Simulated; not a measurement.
# CH5BOS: vertical spin-state energies from a Python script

Aim: vertical spin-state energies, for CH5BOS, run from a script. SMILES: COBS.

Program: an electronic-structure code, driven from Python. Level of theory: PBE0/pcseg-2. These are calculated values, not measurements.

### Step 1. The structure

Bond lengths: C1–O2 1.365 Å, O2–B3 1.489 Å, B3–S4 1.815 Å, C1–H5 1.122 Å, C1–H6 1.188 Å, C1–H7 1.124 Å, B3–H8 1.166 Å, S4–H9 1.410 Å. Angles: C1–O2–B3 108.6°, O2–C1–H5 115.6°, O2–C1–H6 110.8°, O2–C1–H7 111.0°, H5–C1–H6 107.4°, H5–C1–H7 108.0°, H6–C1–H7 103.3°, O2–B3–S4 118.5°, O2–B3–H8 116.6°, S4–B3–H8 124.4°, B3–S4–H9 97.2°.

The script holds or builds the structure itself.

### Step 2. Script

The input, ch5bos.py:

```python
# -*- coding: utf-8 -*-
import logging
import sys

import dft as az

logging.basicConfig(stream=sys.stdout, format="%(levelname)s:%(name)s:%(message)s")
log = logging.getLogger("dft_job")
log.setLevel(logging.INFO)

ch5bos = (
    az.Crystal.molecule()
    .atom("C", [0.6129, 0.708, -1.0189])
    .atom("O", [0.8787, 0.053, 0.1492])
    .atom("B", [-0.2696, -0.8405, 0.4645])
    .atom("S", [-1.539, -0.2468, 1.6187])
    .atom("H", [0.4351, 0.0534, -1.9123])
    .atom("H", [-0.3371, 1.4114, -0.9004])
    .atom("H", [1.4379, 1.4281, -1.2741])
    .atom("H", [-0.2138, -1.9285, 0.0499])
    .atom("H", [-0.9167, -0.6844, 2.8063])
)

base = ch5bos.calculation().basis(gaussian="pcseg-2").functional("pbe0")
found = {}
for unpaired in [0, 2]:
    summary = base.spin("collinear", total=unpaired).run(threads=1, backend="cpu").report
    s = unpaired / 2
    found[unpaired] = summary["free_energy_ev"]
    log.info(f"2S+1 = {unpaired + 1}: E = {found[unpaired]:.5f} eV, <S^2> = {abs(summary['mean_field']['state']['spin_squared']):.3f} (pure state {s * (s + 1):.2f})")
lowest = min(found, key=found.get)
for unpaired, e in found.items():
    log.info(f"multiplicity {unpaired + 1}: {(e - found[lowest]):.3f} eV above the lowest")
```

### Step 3. The input behind the calls

The engine receives this input (first run):

```yaml
crystal:
  periodic: [false, false, false]
  atoms:
    - { symbol: C, position_ang: [0.6129, 0.708, -1.0189] }
    - { symbol: O, position_ang: [0.8787, 0.053, 0.1492] }
    - { symbol: B, position_ang: [-0.2696, -0.8405, 0.4645] }
    - { symbol: S, position_ang: [-1.539, -0.2468, 1.6187] }
    - { symbol: H, position_ang: [0.4351, 0.0534, -1.9123] }
    - { symbol: H, position_ang: [-0.3371, 1.4114, -0.9004] }
    - { symbol: H, position_ang: [1.4379, 1.4281, -1.2741] }
    - { symbol: H, position_ang: [-0.2138, -1.9285, 0.0499] }
    - { symbol: H, position_ang: [-0.9167, -0.6844, 2.8063] }
basis:
  gaussian:
    orbitals: pcseg-2
hamiltonian:
  xc: pbe0
magnetization:
  spin_polarized: true
  initial_magnetization: 0.0
```

### Step 4. Launch

Run with:

```
> python ch5bos.py
```

Log:

```text
INFO:dft_job:2S+1 = 1: E = -14670.88632 eV, <S^2> = 0.000 (pure state 0.00)
INFO:dft_job:2S+1 = 3: E = -14667.50042 eV, <S^2> = 2.010 (pure state 2.00)
INFO:dft_job:multiplicity 1: 0.000 eV above the lowest
INFO:dft_job:multiplicity 3: 3.386 eV above the lowest
```

Run time: 71 s. Hardware: 1 thread of Arm Neoverse N1, shared host; peak memory 0.69 GiB.

### Step 5. Inputs of later runs

The engine's inputs for the other runs:

Run 2, against run 1:

```diff
@@ -20 +20 @@
-  initial_magnetization: 0.0
+  initial_magnetization: 2.0
```

### Step 6. What each run gave

One row for each of the 2 runs:

| run | 2S+1 | energy from run 1 (eV) | <S²> | SCF cycles | CPU time (s) |
| --- | --- | --- | --- | --- | --- |
| 1 | 1 | 0.0000 | 0.00 | 18 | 17 |
| 2 | 3 | 3.3859 | 2.01 | 45 | 53 |

### Step 7. Results

| quantity | value |
| --- | --- |
| runs compared | 2 |
| lowest | run 1 (2S+1 = 1) |
| next above it by | 3.386 eV |

What this shows: In order: multiplicity 1 (+0.00 eV) and multiplicity 3 (+3.39 eV), all at the one geometry. The geometry is a force-field or estimated start, not a minimum of this method, and the basis set is short of its limit. All parts are taken at fixed geometry, without zero-point energy.
